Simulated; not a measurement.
# CsCaH3: a trial structure relaxed, part 2 of 3

Where does CsCaH3 go from the start given, RbGeCl3 type (P2_1/m, No. 11)?

DFT PBE, scalar-relativistic, plane waves, PAW. Earlier steps stand in the parts before.

### 4 The relaxation

The input, input.yaml:

```yaml
crystal:
  lattice:
    - [4.5890754821, 0.0, 0.0]
    - [0.0, 6.9416967767, 0.0]
    - [-2.1136753562, 0.0, 6.8819635308]
  atoms:
    - { symbol: Cs, position: [0.6834614769, 0.25, 0.3935027022] }
    - { symbol: Cs, position: [0.3165385231, 0.75, 0.6064972978] }
    - { symbol: Ca, position: [0.9840154688, 0.25, 0.9520421744] }
    - { symbol: Ca, position: [0.0159845312, 0.75, 0.0479578256] }
    - { symbol: H, position: [0.4629518377, 0.25, 0.9094407948] }
    - { symbol: H, position: [0.5370481623, 0.75, 0.0905592052] }
    - { symbol: H, position: [0.9008991159, 0.9641837219, 0.7858432361] }
    - { symbol: H, position: [0.0991008841, 0.4641837219, 0.2141567639] }
    - { symbol: H, position: [0.0991008841, 0.0358162781, 0.2141567639] }
    - { symbol: H, position: [0.9008991159, 0.5358162781, 0.7858432361] }
basis:
  ecutwfc: 420
kpoints:
  mp_grid: { grid: [6, 4, 4] }
hamiltonian:
  xc: pbe
scf:
  occupations: { method: gaussian, width: 0.02 }
output:
  forces: true
  stress: true
  eigenvalues: true
relax:
  adjacent_minimum: "off"
  f_tol: 0.01
  max_steps: 80
  cell: { stress_tol: 0.05 }
```

Run with:

```bash
$ dft run input.yaml --threads 1 --pin off --max-ram 2560MiB --backend cpu --events-out ev --progress --plain --runs-dir out
```

Output:

```text
Warning: RAYON_NUM_THREADS=1 ignored (pool sized by the plan → 1); use --threads N
Engine: dft, aarch64-unknown-linux-gnu
Pseudopotentials: kind: paw
Pseudopotential: Cs, paw, valence charge 9, recommended cutoff 420 eV (normal), Cs.paw
Pseudopotential: Ca, paw, valence charge 10, recommended cutoff 420 eV (normal), Ca.paw
Pseudopotential: H, paw, valence charge 1, recommended cutoff 420 eV (normal), H.paw
Functional definition: PBE
  parameter kappa = 0.804
  parameter beta = 0.06672455060314922
  exchange = pbe_x(kappa = kappa, mu = beta*pi^2/3)
  correlation = pbe_c(beta = beta)
Crystal: 10 atoms, lattice volume = 219.232 Å³
Basis set: ecut = 420 eV, 4281 PW (Γ), exchange–correlation on 64×96×100 points (8 copies of the dense FFT grid, shifted against one another)
Bands: 32, of which v1, the nominal top of the filled ones, is band 22 counted from 1 (21 counted from 0)
Symmetry: 4 space group operations
Space group: P21/m (ITA 11), of the structure as read, at distance tolerance 6.0e-5 Å
k-points: 42 of 96
Non-local potential: Cs, projectors of the file, l = 0: 3, l = 1: 2, l = 2: 2, l = 3: 2
Non-local potential: Ca, projectors of the file, l = 0: 3, l = 1: 2, l = 2: 2
Non-local potential: H, projectors of the file, l = 0: 2, l = 1: 1
PAW form: soft (Blöchl's): semilocal exchange-correlation on the pseudo side does not see the compensation charge
PAW one-centre angular grid: Cs, 194 points (default); XC on 64 Gauss nodes
PAW one-centre angular grid: Ca, 110 points (default); XC on 64 Gauss nodes
PAW one-centre angular grid: H, 110 points (default); XC on 64 Gauss nodes
Initial density: superposition of atomic densities (neutral atoms: chi_scale 0, normalization atom), corrected by the library's trained network
Initial wavefunctions: pseudopotential atomic-orbital guess
Functional: x = pbe(κ = 0.804, μ = 0.2195149727645171), c = pbe(β = 0.06672455060314922)
SCF iter   1: F=—  HF=-15073.644025 eV  |F-HF|=—  |Δ(HF+E_count)|=         —  Δρ=1.13e-3  dr2=3.67e-3  ethr=1.77e-3  ⟨swp⟩=9.0  Hψ=7732  notcnv=0  defer=2
preconditioner: auto → Resta (q_TF=auto, 2.088 Å⁻¹)  ε∞=2.8  [insulator: Δε(μ)=3.143 eV  Ē_g=9.055 eV  σ=0.020 eV  W_gap=1.00  n_scr=36 (ndim 8)  ℏωp=12.3 eV  f_vac=0.032  D(μ)=0.00/eV (n_scr^D=0)  ε∞_Penn≈2.8]
SCF iter   2: F=—  HF=-15073.645188 eV  |F-HF|=—  |Δ(HF+E_count)|=   1.16e-3  Δρ=4.91e-4  dr2=7.16e-4  ethr=8.35e-6  ⟨swp⟩=2.2  Hψ=2761  notcnv=0  defer=155
SCF iter   3: F=—  HF=-15073.645931 eV  |F-HF|=—  |Δ(HF+E_count)|=   7.43e-4  Δρ=1.60e-4  dr2=7.94e-5  ethr=1.63e-6  ⟨swp⟩=2.0  Hψ=1914  notcnv=0  defer=155
SCF iter   4: F=—  HF=-15073.646033 eV  |F-HF|=—  |Δ(HF+E_count)|=   1.01e-4  Δρ=3.19e-5  dr2=3.27e-6  ethr=1.80e-7  ⟨swp⟩=2.0  Hψ=1765  notcnv=0  defer=155
SCF iter   5: F=—  HF=-15073.646037 eV  |F-HF|=—  |Δ(HF+E_count)|=   4.06e-6  Δρ=9.44e-6  dr2=3.41e-7  ethr=7.43e-9  ⟨swp⟩=2.0  Hψ=1781  notcnv=0  defer=155
SCF iter   6: F=-15073.646037 eV  HF=-15073.646037 eV  |F-HF|=1.27e-8  |Δ(HF+E_count)|=   4.74e-7  Δρ=1.85e-6  dr2=9.48e-9  ethr=2.27e-10  ⟨swp⟩=10.1  Hψ=6717  notcnv=0
SCF 1 converged in 6 iterations: F = -15073.646037 eV  dr2 = 9.48e-9
relax step   1: F+E_penalty+E_count = -15073.64603746 eV  Δ(F+E_penalty+E_count) = +0.000e0 eV  max|allowed force component| = 2.151e-2 eV/Å  Δτ_max = 0.0000 Å  P = -0.017 GPa  Ω = 219.232 Å³  (6 SCF iters, dr2 threshold 1.00e-7 eV, accepted)
Crystal: 10 atoms, lattice volume = 219.603 Å³
Basis set: ecut = 420 eV, 4283 PW (Γ), exchange–correlation on 64×96×100 points (8 copies of the dense FFT grid, shifted against one another)
Initial density: handed on by an earlier stage of this run
Initial wavefunctions: those handed on with the density
iter 1 solved again at ethr=1.32e-5 eV; its pass at ethr=3.10e-3 eV (dr2=5.80e-3 eV) is discarded
SCF iter   1: F=—  HF=-15073.646338 eV  |F-HF|=—  |Δ(HF+E_count)|=         —  Δρ=1.47e-3  dr2=5.37e-3  ethr=1.32e-5  ⟨swp⟩=2.6  Hψ=7713  notcnv=0
preconditioner: auto → Resta (q_TF=auto, 2.087 Å⁻¹)  ε∞=2.8  [insulator: Δε(μ)=3.111 eV  Ē_g=9.051 eV  σ=0.020 eV  W_gap=1.00  n_scr=36 (ndim 8)  ℏωp=12.3 eV  f_vac=0.031  D(μ)=0.00/eV (n_scr^D=0)  ε∞_Penn≈2.8]
SCF iter   2: F=—  HF=-15073.645332 eV  |F-HF|=—  |Δ(HF+E_count)|=   1.01e-3  Δρ=7.32e-4  dr2=1.27e-3  ethr=1.22e-5  ⟨swp⟩=2.1  Hψ=1755  notcnv=0
SCF iter   3: F=—  HF=-15073.645041 eV  |F-HF|=—  |Δ(HF+E_count)|=   2.91e-4  Δρ=9.47e-5  dr2=2.23e-5  ethr=2.88e-6  ⟨swp⟩=2.0  Hψ=2142  notcnv=0
SCF iter   4: F=—  HF=-15073.645037 eV  |F-HF|=—  |Δ(HF+E_count)|=   3.72e-6  Δρ=2.71e-5  dr2=1.64e-6  ethr=5.08e-8  ⟨swp⟩=2.0  Hψ=2084  notcnv=0
SCF iter   5: F=—  HF=-15073.645038 eV  |F-HF|=—  |Δ(HF+E_count)|=   1.57e-6  Δρ=6.43e-6  dr2=1.07e-7  ethr=3.74e-9  ⟨swp⟩=2.2  Hψ=2098  notcnv=0
SCF iter   6: F=-15073.645038 eV  HF=-15073.645038 eV  |F-HF|=6.71e-9  |Δ(HF+E_count)|=   4.31e-8  Δρ=2.27e-6  dr2=8.23e-9  ethr=6.57e-11  ⟨swp⟩=6.8  Hψ=5803  notcnv=0
SCF 2 converged in 6 iterations: F = -15073.645038 eV  dr2 = 8.23e-9
relax step   2: F+E_penalty+E_count = -15073.64503840 eV  Δ(F+E_penalty+E_count) = +9.991e-4 eV  max|allowed force component| = 4.189e-2 eV/Å  Δτ_max = 0.0281 Å  P = +0.049 GPa  Ω = 219.603 Å³  energy of the carried Pulay correction = -1.156e-4 eV  (6 SCF iters, dr2 threshold 2.89e-8 eV, rejected (line search))
Crystal: 10 atoms, lattice volume = 219.529 Å³
iter 1 solved again at ethr=3.77e-6 eV; its pass at ethr=3.10e-3 eV (dr2=1.66e-3 eV) is discarded
SCF iter   1: F=—  HF=-15073.647418 eV  |F-HF|=—  |Δ(HF+E_count)|=         —  Δρ=7.79e-4  dr2=1.44e-3  ethr=3.77e-6  ⟨swp⟩=2.7  Hψ=7276  notcnv=0
preconditioner: auto → Resta (q_TF=auto, 2.087 Å⁻¹)  ε∞=2.8  [insulator: Δε(μ)=3.092 eV  Ē_g=9.057 eV  σ=0.020 eV  W_gap=1.00  n_scr=36 (ndim 8)  ℏωp=12.3 eV  f_vac=0.029  D(μ)=0.00/eV (n_scr^D=0)  ε∞_Penn≈2.8]
SCF iter   2: F=—  HF=-15073.647159 eV  |F-HF|=—  |Δ(HF+E_count)|=   2.60e-4  Δρ=3.91e-4  dr2=3.45e-4  ethr=3.27e-6  ⟨swp⟩=1.9  Hψ=1445  notcnv=0
SCF iter   3: F=—  HF=-15073.647086 eV  |F-HF|=—  |Δ(HF+E_count)|=   7.23e-5  Δρ=4.89e-5  dr2=6.87e-6  ethr=7.83e-7  ⟨swp⟩=2.0  Hψ=1952  notcnv=0
SCF iter   4: F=—  HF=-15073.647069 eV  |F-HF|=—  |Δ(HF+E_count)|=   1.71e-5  Δρ=1.31e-5  dr2=4.79e-7  ethr=1.56e-8  ⟨swp⟩=2.0  Hψ=2129  notcnv=0
SCF iter   5: F=—  HF=-15073.647078 eV  |F-HF|=—  |Δ(HF+E_count)|=   8.95e-6  Δρ=3.56e-6  dr2=3.60e-8  ethr=1.09e-9  ⟨swp⟩=2.0  Hψ=2010  notcnv=0
SCF iter   6: F=—  HF=-15073.647078 eV  |F-HF|=—  |Δ(HF+E_count)|=   2.23e-8  Δρ=1.08e-6  dr2=2.66e-9  ethr=8.19e-11  ⟨swp⟩=2.0  Hψ=2100  notcnv=0
SCF iter   7: F=—  HF=-15073.647078 eV  |F-HF|=—  |Δ(HF+E_count)|=   1.51e-9  Δρ=2.46e-7  dr2=1.63e-10  ethr=6.04e-12  ⟨swp⟩=2.0  Hψ=2127  notcnv=0
SCF iter   8: F=-15073.647078 eV  HF=-15073.647078 eV  |F-HF|=5.46e-12  |Δ(HF+E_count)|=  2.35e-10  Δρ=5.47e-8  dr2=9.18e-12  ethr=1.00e-12  ⟨swp⟩=4.8  Hψ=4679  notcnv=0
SCF 3 converged in 8 iterations: F = -15073.647078 eV  dr2 = 9.18e-12
relax step   3: F+E_penalty+E_count = -15073.64707824 eV  Δ(F+E_penalty+E_count) = -1.041e-3 eV  max|allowed force component| = 7.277e-3 eV/Å  Δτ_max = 0.0127 Å  P = +0.004 GPa  Ω = 219.529 Å³  energy of the carried Pulay correction = -9.277e-5 eV  (8 SCF iters, accepted)
Crystal: 10 atoms, lattice volume = 219.575 Å³
iter 1 solved again at ethr=3.80e-7 eV; its pass at ethr=3.10e-3 eV (dr2=1.67e-4 eV) is discarded
SCF iter   1: F=—  HF=-15073.647227 eV  |F-HF|=—  |Δ(HF+E_count)|=         —  Δρ=2.58e-4  dr2=1.67e-4  ethr=3.80e-7  ⟨swp⟩=2.8  Hψ=6222  notcnv=0
preconditioner: auto → Resta (q_TF=auto, 2.087 Å⁻¹)  ε∞=2.8  [insulator: Δε(μ)=3.093 eV  Ē_g=9.053 eV  σ=0.020 eV  W_gap=1.00  n_scr=36 (ndim 8)  ℏωp=12.3 eV  f_vac=0.030  D(μ)=0.00/eV (n_scr^D=0)  ε∞_Penn≈2.8]
SCF iter   2: F=—  HF=-15073.647193 eV  |F-HF|=—  |Δ(HF+E_count)|=   3.35e-5  Δρ=1.37e-4  dr2=5.17e-5  ethr=3.79e-7  ⟨swp⟩=1.0  Hψ=1344  notcnv=0
SCF iter   3: F=—  HF=-15073.647168 eV  |F-HF|=—  |Δ(HF+E_count)|=   2.51e-5  Δρ=1.17e-5  dr2=3.01e-7  ethr=1.18e-7  ⟨swp⟩=2.0  Hψ=1518  notcnv=0
SCF iter   4: F=—  HF=-15073.647174 eV  |F-HF|=—  |Δ(HF+E_count)|=   5.18e-6  Δρ=3.80e-6  dr2=3.60e-8  ethr=6.84e-10  ⟨swp⟩=2.0  Hψ=2184  notcnv=0
SCF iter   5: F=—  HF=-15073.647174 eV  |F-HF|=—  |Δ(HF+E_count)|=   4.78e-8  Δρ=8.98e-7  dr2=2.31e-9  ethr=8.19e-11  ⟨swp⟩=2.0  Hψ=2100  notcnv=0
SCF iter   6: F=—  HF=-15073.647174 eV  |F-HF|=—  |Δ(HF+E_count)|=   2.52e-9  Δρ=2.86e-7  dr2=2.47e-10  ethr=5.25e-12  ⟨swp⟩=2.0  Hψ=2100  notcnv=0
SCF iter   7: F=-15073.647174 eV  HF=-15073.647174 eV  |F-HF|=2.91e-11  |Δ(HF+E_count)|=  2.87e-10  Δρ=7.41e-8  dr2=1.67e-11  ethr=1.00e-12  ⟨swp⟩=4.1  Hψ=4247  notcnv=0
SCF 4 converged in 7 iterations: F = -15073.647174 eV  dr2 = 1.67e-11
relax step   4: F+E_penalty+E_count = -15073.64717357 eV  Δ(F+E_penalty+E_count) = -9.533e-5 eV  max|allowed force component| = 6.740e-3 eV/Å  Δτ_max = 0.0068 Å  P = +0.006 GPa  Ω = 219.575 Å³  energy of the carried Pulay correction = -1.069e-4 eV  (7 SCF iters, accepted)
Crystal: 10 atoms, lattice volume = 219.943 Å³
Basis set: ecut = 420 eV, 4285 PW (Γ), exchange–correlation on 64×96×100 points (8 copies of the dense FFT grid, shifted against one another)
iter 1 solved again at ethr=1.30e-5 eV; its pass at ethr=3.10e-3 eV (dr2=5.72e-3 eV) is discarded
SCF iter   1: F=—  HF=-15073.648918 eV  |F-HF|=—  |Δ(HF+E_count)|=         —  Δρ=1.49e-3  dr2=5.72e-3  ethr=1.30e-5  ⟨swp⟩=2.8  Hψ=6697  notcnv=0
preconditioner: auto → Resta (q_TF=auto, 2.086 Å⁻¹)  ε∞=2.8  [insulator: Δε(μ)=3.073 eV  Ē_g=9.054 eV  σ=0.020 eV  W_gap=1.00  n_scr=36 (ndim 8)  ℏωp=12.3 eV  f_vac=0.031  D(μ)=0.00/eV (n_scr^D=0)  ε∞_Penn≈2.8]
SCF iter   2: F=—  HF=-15073.647825 eV  |F-HF|=—  |Δ(HF+E_count)|=   1.09e-3  Δρ=7.89e-4  dr2=1.77e-3  ethr=1.30e-5  ⟨swp⟩=1.0  Hψ=1344  notcnv=0
SCF iter   3: F=—  HF=-15073.647380 eV  |F-HF|=—  |Δ(HF+E_count)|=   4.45e-4  Δρ=7.08e-5  dr2=1.09e-5  ethr=4.01e-6  ⟨swp⟩=2.0  Hψ=1518  notcnv=0
SCF iter   4: F=—  HF=-15073.647374 eV  |F-HF|=—  |Δ(HF+E_count)|=   5.99e-6  Δρ=2.08e-5  dr2=1.16e-6  ethr=2.47e-8  ⟨swp⟩=2.0  Hψ=2182  notcnv=0
SCF iter   5: F=—  HF=-15073.647385 eV  |F-HF|=—  |Δ(HF+E_count)|=   1.06e-5  Δρ=4.60e-6  dr2=6.72e-8  ethr=2.63e-9  ⟨swp⟩=2.0  Hψ=1864  notcnv=0
SCF iter   6: F=—  HF=-15073.647385 eV  |F-HF|=—  |Δ(HF+E_count)|=   1.05e-7  Δρ=1.86e-6  dr2=8.74e-9  ethr=1.53e-10  ⟨swp⟩=2.0  Hψ=2100  notcnv=0
SCF iter   7: F=—  HF=-15073.647385 eV  |F-HF|=—  |Δ(HF+E_count)|=   6.68e-9  Δρ=5.16e-7  dr2=7.22e-10  ethr=1.99e-11  ⟨swp⟩=2.0  Hψ=2100  notcnv=0
SCF iter   8: F=-15073.647385 eV  HF=-15073.647385 eV  |F-HF|=4.73e-11  |Δ(HF+E_count)|=   1.14e-9  Δρ=1.09e-7  dr2=3.90e-11  ethr=1.00e-12  ⟨swp⟩=5.2  Hψ=4614  notcnv=0
SCF 5 converged in 8 iterations: F = -15073.647385 eV  dr2 = 3.90e-11
relax step   5: F+E_penalty+E_count = -15073.64738468 eV  Δ(F+E_penalty+E_count) = -2.111e-4 eV  max|allowed force component| = 7.974e-3 eV/Å  Δτ_max = 0.0408 Å  P = +0.006 GPa  Ω = 219.943 Å³  energy of the carried Pulay correction = -2.213e-4 eV  (8 SCF iters, accepted)
Initial wavefunctions: pseudopotential atomic-orbital guess (no wavefunctions were taken with the density)
iter 1 solved again at ethr=8.12e-8 eV; its pass at ethr=3.10e-3 eV (dr2=3.57e-5 eV) is discarded
SCF iter   1: F=—  HF=-15073.647515 eV  |F-HF|=—  |Δ(HF+E_count)|=         —  Δρ=2.76e-5  dr2=4.55e-8  ethr=8.12e-8  ⟨swp⟩=3.4  Hψ=11865  notcnv=0
preconditioner: auto → Resta (q_TF=auto, 2.086 Å⁻¹)  ε∞=2.8  [insulator: Δε(μ)=3.067 eV  Ē_g=9.050 eV  σ=0.020 eV  W_gap=1.00  n_scr=36 (ndim 8)  ℏωp=12.3 eV  f_vac=0.031  D(μ)=0.00/eV (n_scr^D=0)  ε∞_Penn≈2.8]
SCF iter   2: F=—  HF=-15073.647569 eV  |F-HF|=—  |Δ(HF+E_count)|=   5.49e-5  Δρ=1.39e-5  dr2=1.06e-8  ethr=1.03e-10  ⟨swp⟩=2.3  Hψ=2295  notcnv=0
SCF iter   3: F=—  HF=-15073.647589 eV  |F-HF|=—  |Δ(HF+E_count)|=   1.98e-5  Δρ=9.47e-7  dr2=1.79e-10  ethr=2.41e-11  ⟨swp⟩=2.0  Hψ=1853  notcnv=0
SCF iter   4: F=-15073.647589 eV  HF=-15073.647589 eV  |F-HF|=9.82e-11  |Δ(HF+E_count)|=   7.72e-8  Δρ=1.10e-7  dr2=1.08e-11  ethr=1.00e-12  ⟨swp⟩=5.4  Hψ=4881  notcnv=0
SCF 6 converged in 4 iterations: F = -15073.647589 eV  dr2 = 1.08e-11
relax step   6: F+E_penalty+E_count = -15073.64758939 eV  Δ(F+E_penalty+E_count) = -2.047e-4 eV  max|allowed force component| = 7.975e-3 eV/Å  Δτ_max = 0.0000 Å  P = +0.007 GPa  Ω = 219.943 Å³  stress off target by 2.89e-2 GPa  SCF on the basis re-selected at this cell (its energy is not comparable with the rows above)  (4 SCF iters)
basis re-selected at this cell: Δ(F+E_penalty+E_count) = -2.047e-4 eV, ΔP = +0.001 GPa vs the last step (what re-selecting the basis moved, of the pressure what is left beyond the Pulay correction that the steps carried, after the strain that the cell walked since its last selection, with what the two solves' SCF thresholds leave and, on support functions, any second-order correction that the steps lacked; it is no measure of the basis error at this ecutwfc). This SCF's stress stands 2.89e-2 GPa from its target on what of the cell is left free (relax.cell.stress_tol is 5.00e-2 GPa) and its largest allowed force component is 7.98e-3 eV/Å (relax.f_tol is 1.00e-2 eV/Å): within both
SCF converged after 4 iterations
Free energy (F): -15073.647589 eV
Harris-Foulkes:  -15073.647589 eV  (|F-HF|=9.82e-11)
Internal energy: -15073.647589 eV  (E = F + TS)
E sigma→0 (E₀):  -15073.647589 eV
Fermi energy:    4.181780 eV
--- Per-component energies (eV) ---
  E_band       = -471.985412
  E_kinetic    = 920.252640
  E_local      = -2452.765621  (includes V_loc(G=0)·N_el)
  E_nonlocal   = 195.304435
  E_hartree    = 852.528803
  E_xc         = -677.969210
  E_vxc        = -666.005688  (∫ρ·V_xc dr)
  E_paw        = -11852.768469  (= ΣΔE_a)
  E_vpaw       = -173.821913  (= ΣTr[D̂ρ^β])
  E_aug_tail   = -0.006896  (compensation charges beyond the density's cutoff)
  E_ewald      = -2058.223271
  E_smearing   = -0.000000  (= −TS)
  E_closure    = 0.000000  (closes the sum)
  Σ components = -15073.647589   (vs F -15073.647589, Δ=0.00e0)
--- Forces (eV/Å), atoms counted from 1 ---
  atom   1  Cs     0.00028369    -0.00000000    -0.00103147
  atom   2  Cs    -0.00028369     0.00000000     0.00103147
  atom   3  Ca     0.00797508    -0.00000000    -0.00346887
  atom   4  Ca    -0.00797508     0.00000000     0.00346887
  atom   5  H     -0.00511084     0.00000000     0.00141465
  atom   6  H      0.00511084    -0.00000000    -0.00141465
  atom   7  H      0.00049747     0.00024271    -0.00199776
  atom   8  H     -0.00049747     0.00024271     0.00199776
  atom   9  H     -0.00049747    -0.00024271     0.00199776
  atom  10  H      0.00049747    -0.00024271    -0.00199776
  max |Σ_I F_I| component: 8.67e-19 eV/Å
--- Stress (GPa, compression-positive) ---
        0.000966      -0.000000      -0.002056
       -0.000000      -0.009509       0.000000
       -0.002056       0.000000       0.028774
  P = ⅓ Tr σ = 0.0067 GPa (0.067 kbar)
--- Band table (eV; the first three rows and the last of 42) ---
  k-point 0: bands = ["-36.5155", "-36.4980", "-18.3395", "-18.2735", "-17.6133", "-17.5977", "-17.5883", "-17.4901", "-17.4702", "-17.3895", "-5.4991", "-5.2531", "-5.2209", "-5.0699", "-4.9038", "-4.8945", "-0.2625", "1.5525", "1.6900", "1.9980", "2.0562", "2.1138", "5.7850", "6.0938", "7.3509", "7.3585", "7.4225", "7.5512", "7.7805", "8.0101", "8.0330", "8.2433"]
  k-point 1: bands = ["-36.5155", "-36.4980", "-18.3436", "-18.2764", "-17.6085", "-17.5977", "-17.5843", "-17.4902", "-17.4702", "-17.3895", "-5.4990", "-5.2886", "-5.2223", "-5.0691", "-4.9054", "-4.8940", "-0.0505", "1.4469", "1.7299", "1.9556", "2.0097", "2.0706", "5.9235", "6.1408", "7.1192", "7.2209", "7.3729", "7.5656", "7.6046", "7.8926", "8.1558", "8.5242"]
  k-point 2: bands = ["-36.5155", "-36.4980", "-18.3477", "-18.2792", "-17.6036", "-17.5977", "-17.5804", "-17.4902", "-17.4702", "-17.3895", "-5.4989", "-5.3189", "-5.2284", "-5.0684", "-4.9070", "-4.8935", "0.2449", "1.1958", "1.7848", "1.9164", "2.0124", "2.0274", "6.0629", "6.4772", "6.5272", "7.1263", "7.1960", "7.2926", "7.7191", "8.1357", "8.3518", "8.8263"]
  k-point 41: bands = ["-36.5060", "-36.5060", "-18.2860", "-18.2860", "-17.6033", "-17.6033", "-17.5030", "-17.5030", "-17.4891", "-17.4891", "-5.5401", "-5.5401", "-5.1870", "-5.1870", "-5.0027", "-5.0027", "1.2112", "1.2112", "1.8505", "1.8505", "2.2778", "2.2778", "6.2305", "6.2305", "6.9699", "6.9699", "7.0504", "7.0504", "7.6835", "7.6835", "8.2660", "8.2660"]
--- Relaxed structure (5 steps of the walk, 4 accepted, 1 SCFs on fresh bases) ---
  F+E_penalty+E_count = -15073.64758939 eV   max|allowed force component| = 7.975e-3 eV/Å   (the final SCF, on the basis selected at the relaxed cell)
  cell:  # Å, volume = 219.9427 Å³
    - [4.587962626188029, -9.527478433203556e-34, 0.006129246917862691]
    - [-1.441180616614811e-33, 6.9636272698482635, -1.5797556759046964e-33]
    - [-2.103971120553879, -1.1273371983411226e-33, 6.881400975778143]
  atoms:
    - { symbol: Cs, position: [0.6834738242396172, 0.24999999999999997, 0.39376328691991563] }
    - { symbol: Cs, position: [0.3165261757603828, 0.7499999999999999, 0.6062367130800843] }
    - { symbol: Ca, position: [0.9839294414690818, 0.24999999999999997, 0.9549944558241334] }
    - { symbol: Ca, position: [0.016070558530918055, 0.7499999999999999, 0.045005544175866566] }
    - { symbol: H, position: [0.4670581488689093, 0.24999999999999997, 0.9179856003472586] }
    - { symbol: H, position: [0.5329418511310905, 0.7499999999999999, 0.08201439965274125] }
    - { symbol: H, position: [0.9005595126012921, 0.9669776366472866, 0.7857320340395969] }
    - { symbol: H, position: [0.09944048739870787, 0.4669776366472867, 0.21426796596040298] }
    - { symbol: H, position: [0.09944048739870787, 0.03302236335271328, 0.21426796596040298] }
    - { symbol: H, position: [0.9005595126012921, 0.5330223633527132, 0.7857320340395969] }
```

Run time: 1.7 min. Hardware: 1 thread of Arm Neoverse V1, shared host; peak memory 0.56 GiB.

The steps of the relaxation:

| step | E - E(step 1) (eV/cell) | largest force component (eV/Å) | pressure (GPa) | volume (Å³) |
| --- | --- | --- | --- | --- |
| 1 | 0.0000 | 0.0215 | -0.02 | 219.23 |
| 2 | 0.0010 | 0.0419 | 0.05 | 219.60 |
| 3 | -0.0010 | 0.0073 | 0.00 | 219.53 |
| 4 | -0.0011 | 0.0067 | 0.01 | 219.57 |
| 5 | -0.0013 | 0.0080 | 0.01 | 219.94 |
| 6 | -0.0016 | 0.0080 | 0.01 | 219.94 |

Step 1 is the start. Step 6 repeats the geometry before it on a plane-wave basis chosen anew for that cell, so its energy need not be comparable with the rows above. Step 2 was tried and not accepted.

|  | before | after | change |
| --- | --- | --- | --- |
| a (Å) | 4.589 | 4.588 | 0.0 % |
| b (Å) | 6.942 | 6.964 | +0.3 % |
| c (Å) | 7.199 | 7.196 | 0.0 % |
| β (°) | 107.07 | 106.92 | -0.1 % |
| volume (Å³/atom) | 21.92 | 21.99 | +0.3 % |
| shortest distance (Å) | 2.290 | 2.290 | 0.0 % |
| space group (0.01 Å) | P2_1/m | P2_1/m | same |

Forces and stress were held to the start's 4 operations: a distortion of lower symmetry was not tested.

[end of part 2 of 3]
